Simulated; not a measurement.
**InP (P6_3mc): projected density of states**

A script is to give a projected density of states; the system is InP (P6_3mc).

Program: an electronic-structure code, driven from Python. Level of theory: DFT r2SCAN, plane waves, PAW. These are calculated values, not measurements.

## (1) The system

Symmetry: P6_3mc, No. 186, hexagonal system. Conventional cell: a = 4.168 Å, b = 4.168 Å, c = 6.840 Å, α = 90.00°, β = 90.00°, γ = 120.00°. Around In (site symmetry 3m) lie 4 P at 2.55 to 2.56 Å. P (site symmetry 3m) is surrounded by 4 In at 2.55 to 2.56 Å.

No structure file is read: the coordinates are typed or built in the script.

## (2) The code

pdos_inp.py

```python
"""Projected density of states of InP."""

import warnings

import dft
import numpy as np

warnings.simplefilter("ignore", dft.DeckWarning)

lattice = dft.Lattice.of(
    (4.16811, 0.0, 0.0),
    (-2.08406, 3.60969, 0.0),
    (0.0, 0.0, 6.83999),
)
sites = [
    ("In", (2 / 3, 1 / 3, 0.5002)),
    ("In", (1 / 3, 2 / 3, 0.0002)),
    ("P", (2 / 3, 1 / 3, 0.8748)),
    ("P", (1 / 3, 2 / 3, 0.3748)),
]
structure = dft.Crystal(lattice=lattice)
for symbol, position in sites:
    structure = structure.atom(symbol, position)

setup = (
    structure.calculation()
    .functional("r2scan")
    .basis(630)
    .accuracy("low")
    .kpoints(6, 6, 4)
    .occupations("fixed")
    .scf(tolerance=1e-06)
    .scf(extra_bands=14)
    .density_of_states(projected=True, method="smearing", broadening_width=0.15, energy_step=0.1)
)
result = setup.run(threads=1, pin="off")
r = result.report

dos = result.density_of_states()
energy = np.asarray(dos.energies_ev) - dos.fermi_ev
curves = {}
for site in result.projected_density_of_states().sites:
    for shell in site.shells:
        weight = sum(np.sum(curve.g_bin_mean_per_ev, axis=0) for curve in shell.curves)
        name = f"{site.species} {shell.label}"
        curves[name] = curves.get(name, 0) + weight

step = energy[1] - energy[0]
windows = [(-6, -3), (-3, 0), (0, 6)]
print("states by shell in windows of E - E_F (eV):", windows)
for name, g in curves.items():
    print(f"{name:8s}", " ".join(f"{step * g[(energy >= a) & (energy < b)].sum():8.3f}" for a, b in windows))
filled = (energy < 0) & (energy > -6)
for name, g in curves.items():
    if g[filled].sum() * step > 0.5:
        print(f"centre of {name}: {np.average(energy[filled], weights=g[filled]):.2f} eV")
```

## (3) Launch

On the command line:

```bash
> python pdos_inp.py
```

Log:

```text
states by shell in windows of E - E_F (eV): [(-6, -3), (-3, 0), (0, 6)]
In 5S       1.351    0.152    1.583
In 5P       0.675    1.666    4.422
In 4D       0.032    0.073    0.022
P 3S        0.257    0.084    0.861
P 3P        2.463    5.132    2.303
centre of In 5S: -4.82 eV
centre of In 5P: -2.47 eV
centre of P 3P: -2.59 eV
```

Run time: 16 s. Hardware: 1 thread of Arm Neoverse V2, shared host; peak memory 0.55 GiB.

## (4) What the engine kept of the run

The report of the run holds:

| item | value |
| --- | --- |
| SCF cycles in all | 6 |
| k-points solved | 21 |
| plane waves | 3717 |
| bands | 32 |
| valence electrons | 36 |
| free energy (eV) | -12743.45036 |
| Fermi level (eV) | 6.588 |
| lowest empty less highest filled level on the mesh, by band count (eV) | 1.106 |

## (5) Density of states

From dos.tsv among the run's results, states per cell in windows of 2 eV from the Fermi level (on a coarse mesh the curve is spiky, and it ends where the bands solved end):

| from | to | states |
| --- | --- | --- |
| -10 | -8 | 1.72 |
| -8 | -6 | 0.03 |
| -6 | -4 | 3.18 |
| -4 | -2 | 4.05 |
| -2 | 0 | 4.72 |
| 0 | 2 | 0.20 |
| 2 | 4 | 4.27 |
| 4 | 6 | 6.31 |
| 6 | 8 | 5.07 |

## (6) What came out

| quantity | value |
| --- | --- |
| free energy | -12743.4504 eV (-3185.8626 eV/atom) |
| gap on the mesh | 1.11 eV |

**Reading.** On the mesh the gap is 1.11 eV; the true edges may lie between its points. Semilocal functionals usually give gaps below the measured ones. Caveats:
- The Fermi level of a run with fixed occupations marks the highest occupied state on its mesh, not mid-gap.
- The crystal has a gap of about 1.11 eV on the mesh; density of states inside it is the tail of the broadening.
- This cell is a computed structure, which may not be the phase found in nature.
- Curves are summed over the cell's atoms. Only shells that the potentials hold have channels, so projections don't add up to the total, least of all where a shell is missing (p of most metals); heights and places of peaks move with the mesh.
- The density of states is complete only as far up as bands were computed.
- A band centre counts only the states inside the window taken.

Spin-orbit coupling is left out, though the cell holds In; it can move the gap.
